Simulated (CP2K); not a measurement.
**HF-D4/6-311G(d,p) (ngrids 5) run of C2H3BS (SMILES C=C1BS1)**

What is the vertical ionisation energy of C2H3BS at HF-D4/6-311G** (ngrids 5)? 

The results are computed with CP2K 2026.2.

4 further runs of the same task are left out: 2 that didn't finish, 2 set aside as unsound or not needed.

### 1 The molecule

C2H3BS: 7 atoms, total charge 0, spin state singlet. As SMILES, `C=C1BS1`. Geometry: relaxed at GFN2-xTB.

Bond lengths: C1–C2 1.316 Å, C2–B3 1.484 Å, C2–S4 1.812 Å, B3–S4 1.757 Å, C1–H5 1.078 Å, C1–H6 1.078 Å, B3–H7 1.152 Å. Angles: C1–C2–B3 163.5°, C1–C2–S4 132.9°, B3–C2–S4 63.5°, C2–B3–S4 67.4°, C2–S4–B3 49.1°, C2–C1–H5 123.2°, C2–C1–H6 119.9°, C2–B3–H7 152.9°, S4–B3–H7 139.7°, H5–C1–H6 117.0°.

### 2 Energy and forces at HF-D4/6-311G(d,p) (ngrids 5)

The input, job.inp:

```
&GLOBAL
  PROJECT job
  RUN_TYPE ENERGY_FORCE
  PRINT_LEVEL MEDIUM
&END

&FORCE_EVAL
  METHOD Quickstep
  &DFT
    BASIS_SET_FILE_NAME ./6_311gss.basis
    POTENTIAL_FILE_NAME POTENTIAL
    &QS
      METHOD GAPW
      EPS_DEFAULT 1.0E-10
    &END
    ! real-space grids
    &MGRID
      CUTOFF 220
      REL_CUTOFF 50
      NGRIDS 5
    &END
    ! isolated system
    &POISSON
      PERIODIC NONE
      POISSON_SOLVER WAVELET
    &END
    &SCF
      SCF_GUESS ATOMIC
      EPS_SCF 1.0E-07
      MAX_SCF 80
      ADDED_MOS 10
      &DIAGONALIZATION
        ALGORITHM STANDARD
      &END
      &MIXING
        METHOD DIRECT_P_MIXING
        ALPHA 0.4
      &END
    &END
    &XC
      &XC_FUNCTIONAL NONE
      &END
      &HF
        FRACTION 1
        &SCREENING
          EPS_SCHWARZ 1.0E-09
        &END
        &MEMORY
          MAX_MEMORY 1050
        &END
      &END
      &VDW_POTENTIAL
        POTENTIAL_TYPE PAIR_POTENTIAL
        &PAIR_POTENTIAL
          TYPE DFTD4
          REFERENCE_FUNCTIONAL HF
        &END
      &END
    &END
    ! extra output
    &PRINT
      &MOMENTS
        PERIODIC F
        REFERENCE COM
        MAX_MOMENT 1
      &END
      &MO ON
        ENERGIES T
        OCCUPATION_NUMBERS T
        NDIGITS 6
        &EACH
          QS_SCF 0
        &END
        ADD_LAST NUMERIC
      &END
      &HIRSHFELD OFF
      &END
    &END
  &END
  &SUBSYS
    ! vacuum box
    &CELL
      ABC 10.8 10.8 10.8
      PERIODIC NONE
    &END
    &COORD
      UNIT bohr
      C     -1.2732597     1.9635199    -0.7103481
      C     -0.0294797    -0.0863038    -0.0468652
      B      1.7529289    -1.8713013     1.1764868
      S     -0.2412613    -3.3613881    -1.0218694
      H     -2.7685055     1.9610633    -2.0934197
      H     -0.8086327     3.7535441     0.1453388
      H      3.3682101    -2.3591530     2.5506389
    &END
    &TOPOLOGY
      &CENTER_COORDINATES
      &END
    &END
    &KIND C
      BASIS_SET 6-311Gss
      POTENTIAL ALL
    &END
    &KIND B
      BASIS_SET 6-311Gss
      POTENTIAL ALL
    &END
    &KIND S
      BASIS_SET 6-311Gss
      POTENTIAL ALL
    &END
    &KIND H
      BASIS_SET 6-311Gss
      POTENTIAL ALL
    &END
  &END
  &PRINT
    &FORCES ON
    &END
  &END
&END
```

Started as:

```console
$ OMP_NUM_THREADS=1 cp2k.psmp -i job.inp -o job.out
```

Standard output:

```text
CP2K| version string:                                       CP2K version 2026.2
[...]
 GLOBAL| Method name                                                        CP2K
[...]
 GLOBAL| Run type                                                   ENERGY_FORCE
[...]
 DFT| Spin restricted Kohn-Sham (RKS) calculation                            RKS
 DFT| Multiplicity                                                             1
[...]
 DFT| Charge                                                                   0
[...]
 QS| Method:                                                                GAPW
[...]
 QS| Density cutoff [a.u.]:                                                110.0
[...]
 QS| Relative density cutoff [a.u.]:                                        25.0
[...]
                             - Atoms:                                          7
[...]
                             - Spherical basis functions:                     98
[...]
 Number of electrons:                                                         36
[...]
     1 P_Mix/Diag. 0.40E+00    9.5     0.40304324      -501.0746794299 -5.01E+02
[...]
    21 DIIS/Diag.  0.47E-07    0.5     0.00000004      -499.6952919619 -5.68E-14
  *** SCF run converged in    21 steps ***
[...]
  Overlap energy of the core charge distribution:               0.00002712012991
  Self energy of the core charge distribution:               -250.65274505235757
  Core Hamiltonian energy:                                   -248.19904339921021
  Hartree energy:                                              71.69550277594865
  Exchange-correlation energy:                                  0.00000000000000
  Hartree-Fock Exchange energy:                               -40.37688912326553
  Dispersion energy:                                           -0.01972601945770
[...]
  Dipole moment [Debye]
    X=  0.3540026E+00 Y=  0.9880364E+00 Z=  0.5630965E+00  Total=      1.1910548
 ENERGY| Total FORCE_EVAL ( QS ) energy [hartree]           -499.695291961942985
 FORCES| Atomic forces [hartree/bohr]
 FORCES|   Atom     x               y               z               |f|
 FORCES|      1  5.57304223E-03 -1.76721523E-04  5.12977350E-03   7.57658276E-03
 FORCES|      2 -1.11742053E-02  8.48890250E-03 -8.89396995E-03   1.66140612E-02
 FORCES|      3 -5.21709923E-04  1.42270266E-03 -6.53152210E-04   1.65011270E-03
 FORCES|      4 -2.82651456E-03 -7.83452547E-03 -6.48849013E-03   1.05579107E-02
 FORCES|      5  2.14635244E-03 -2.13145050E-03  1.44863803E-03   3.35387271E-03
 FORCES|      6  3.95305282E-04 -1.50528130E-03 -1.04565266E-05   1.55635709E-03
 FORCES|      7  8.56671320E-03  1.45392881E-04  8.01139882E-03   1.17299712E-02
 FORCES| Sum     2.15898341E-03 -1.59098075E-03 -1.45625847E-03
 FORCES| Total atomic force                                       3.05174013E-03
[...]
```

Run time: 83 s. Hardware: 1 thread of Arm Neoverse V1, shared host; peak memory 0.51 GiB.

### 3 The doublet cation

The input, job.inp:

```
&FORCE_EVAL
  METHOD QUICKSTEP
  &DFT
    BASIS_SET_FILE_NAME ./6_311gss.basis
    POTENTIAL_FILE_NAME POTENTIAL
    CHARGE 1
    MULTIPLICITY 2
    UKS T
    &QS
      METHOD GAPW
      EPS_DEFAULT 1.0E-10
    &END QS
    &MGRID
      CUTOFF 220
      REL_CUTOFF 50
      NGRIDS 5
    &END MGRID
    &POISSON
      PERIODIC NONE
      POISSON_SOLVER WAVELET
    &END POISSON
    &SCF
      SCF_GUESS ATOMIC
      EPS_SCF 1.0E-07
      MAX_SCF 40
      &OT
        MINIMIZER DIIS
        PRECONDITIONER FULL_ALL
      &END OT
      &OUTER_SCF
        EPS_SCF 1.0E-07
        MAX_SCF 10
      &END OUTER_SCF
    &END SCF
    &XC
      &XC_FUNCTIONAL NONE
      &END XC_FUNCTIONAL
      &HF
        FRACTION 1
        &SCREENING
          EPS_SCHWARZ 1.0E-09
        &END SCREENING
        &MEMORY
          MAX_MEMORY 1050
        &END MEMORY
      &END HF
      &VDW_POTENTIAL
        POTENTIAL_TYPE PAIR_POTENTIAL
        &PAIR_POTENTIAL
          TYPE DFTD4
          REFERENCE_FUNCTIONAL HF
        &END PAIR_POTENTIAL
      &END VDW_POTENTIAL
    &END XC
    &PRINT
      &MOMENTS
        PERIODIC F
        REFERENCE COM
        MAX_MOMENT 1
      &END MOMENTS
      &MO_CUBES
        NLUMO 3
        NHOMO -1
        WRITE_CUBE F
      &END MO_CUBES
      &HIRSHFELD OFF
      &END HIRSHFELD
    &END PRINT
  &END DFT
  &SUBSYS
    &CELL
      ABC 10.8 10.8 10.8
      PERIODIC NONE
    &END CELL
    &COORD
      UNIT bohr
      C     -1.2732597     1.9635199    -0.7103481
      C     -0.0294797    -0.0863038    -0.0468652
      B      1.7529289    -1.8713013     1.1764868
      S     -0.2412613    -3.3613881    -1.0218694
      H     -2.7685055     1.9610633    -2.0934197
      H     -0.8086327     3.7535441     0.1453388
      H      3.3682101    -2.3591530     2.5506389
    &END COORD
    &TOPOLOGY
      &CENTER_COORDINATES
      &END CENTER_COORDINATES
    &END TOPOLOGY
    &KIND C
      BASIS_SET 6-311Gss
      POTENTIAL ALL
    &END KIND
    &KIND B
      BASIS_SET 6-311Gss
      POTENTIAL ALL
    &END KIND
    &KIND S
      BASIS_SET 6-311Gss
      POTENTIAL ALL
    &END KIND
    &KIND H
      BASIS_SET 6-311Gss
      POTENTIAL ALL
    &END KIND
  &END SUBSYS
  &PRINT
    &FORCES ON
    &END FORCES
  &END PRINT
&END FORCE_EVAL

&GLOBAL
  PROJECT job
  RUN_TYPE ENERGY_FORCE
  PRINT_LEVEL MEDIUM
&END GLOBAL
```

Started as:

```console
$ OMP_NUM_THREADS=1 cp2k.psmp -i job.inp -o job.out
```

Standard output (excerpt; [...] marks lines left out):

```text
CP2K| version string:                                       CP2K version 2026.2
[...]
 GLOBAL| Method name                                                        CP2K
[...]
 GLOBAL| Run type                                                   ENERGY_FORCE
[...]
 DFT| Spin unrestricted (spin-polarized) Kohn-Sham calculation               UKS
 DFT| Multiplicity                                                             2
[...]
 DFT| Charge                                                                   1
[...]
 QS| Method:                                                                GAPW
[...]
 QS| Density cutoff [a.u.]:                                                110.0
[...]
 QS| Relative density cutoff [a.u.]:                                        25.0
[...]
                             - Atoms:                                          7
[...]
                             - Spherical basis functions:                     98
[...]
 Number of electrons:                                                         18
[...]
     1 OT DIIS     0.15E+00    9.7     0.20762780      -460.1218921959 -4.60E+02
[...]
    17 OT DIIS     0.15E+00    0.8     0.00000010      -499.4052742458 -1.86E-07
  *** SCF run converged in    17 steps ***
[...]
  Overlap energy of the core charge distribution:               0.00002712012991
  Self energy of the core charge distribution:               -250.65274505235757
  Core Hamiltonian energy:                                   -248.42363332419649
  Hartree energy:                                              72.02398481983545
  Exchange-correlation energy:                                  0.00000000000000
  Hartree-Fock Exchange energy:                               -40.14856102001634
  Dispersion energy:                                           -0.01695310131670
[...]
  Dipole moment [Debye]
    X= -0.2633826E+00 Y=  0.1854391E+01 Z=  0.1980049E+00  Total=      1.8834389
[...]
 WARNING : did not converge in ot_eigensolver
 number of iterations          299  exceeded maximum
 current gradient / target gradient   2.1393371111381979E-003  /    1.0000000000000001E-005
[...]
 HOMO - LUMO gap [eV] :   11.035930
 ENERGY| Total FORCE_EVAL ( QS ) energy [hartree]           -499.405274401447627
[...]
```

Wall time 2.5 min (1 thread of Arm Neoverse V1, shared host); peak memory 0.53 GiB.

### 4 Results

At HF-D4/6-311G** (ngrids 5):

| quantity | value |
| --- | --- |
| singlet C2H3BS: total energy | -499.69529 Eh |
| singlet C2H3BS: dipole moment | 1.19 D |
| singlet C2H3BS: HOMO energy | -9.04 eV |
| singlet C2H3BS: LUMO energy | 1.57 eV |
| singlet C2H3BS: HOMO–LUMO gap | 10.61 eV |
| singlet C2H3BS: dispersion energy | -51.79 kJ/mol |
| doublet cation: total energy | -499.40527 Eh |
| doublet cation: HOMO energy (highest over α and β) | -17.45 eV |
| doublet cation: LUMO energy (lowest over α and β) | -6.77 eV |
| doublet cation: dispersion energy | -44.51 kJ/mol |
| doublet cation: ⟨S²⟩ | 0.890 |
| doublet cation: largest force on an atom | 5.178 eV/Å |
| vertical ionisation energy (to the doublet cation) | 7.892 eV |

**Reading.** The vertical ionisation energy comes to 7.89 eV (761 kJ/mol). −ε(HOMO) before ionisation, 9.04 eV, is 1.15 eV above this ionisation energy. ⟨S²⟩ (doublet cation) is 0.89 where a pure doublet has 0.75: the reference is spin-contaminated.
